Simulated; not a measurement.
# CdTe: the cost of one run

Program: an electronic-structure code. Level of theory: DFT PBE+D3(BJ), scalar-relativistic, plane waves, PAW. These are calculated values, not measurements.

### Step 1. Starting point

The structure is trigonal, space group P3m1 (No. 156). The conventional cell has a = 4.786 Å, b = 4.786 Å, c = 20.564 Å, α = 90.00°, β = 90.00°, γ = 120.00°. Around Cd (site symmetry 3m) lie 3 Te at 2.82 Å. Around Te (site symmetry 3m) lie 3 Cd at 2.82 Å.

Structure file:

```
Cd Te
1.0
     4.78570    0.00000    0.00000
    -2.39285    4.14454    0.00000
     0.00000    0.00000   20.56400
Cd Te
1 1
Direct
  0.33333 0.66667 0.51371
  0.66667 0.33333 0.48629
```

Free-standing sheet.

### Step 2. Relaxing the sheet and its cell in the plane

File input.yaml:

```yaml
crystal:
  lattice:
    - [4.7856987, 0.0, 0.0]
    - [-2.39284935, 4.14453664, 0.0]
    - [0.0, 0.0, 20.5639999383]
  atoms:
    - { symbol: Cd, position: [0.33333333, 0.66666667, 0.5137132839] }
    - { symbol: Te, position: [0.66666667, 0.33333333, 0.4862867161] }
basis:
  ecutwfc: 420.0
  fft_grid_basis: typed
kpoints:
  mp_grid: { grid: [9, 9, 1] }
hamiltonian:
  xc: pbe
  dispersion: d3bj
  pseudopotentials: { kind: paw }
scf:
  occupations: { method: gaussian, width: 0.05 }
output:
  forces: true
  eigenvalues: true
  stress: true
efield:
  axis: 3
  dipole_correction: true
  ramp_width: 0.04
relax:
  adjacent_minimum: "off"
  f_tol: 0.02
  max_steps: 60
  cell: { fix: [c, alpha, beta], stress_tol: 0.05 }
```

Command:

```bash
dft run input.yaml --threads 4 --pin off --max-ram 8847MiB --backend cpu --events-out ev --progress --plain --runs-dir out
```

Q: Estimate wall time and peak memory on 4 threads of Arm Neoverse V2, shared host.

About 15 s, with a peak of 0.66 GiB.
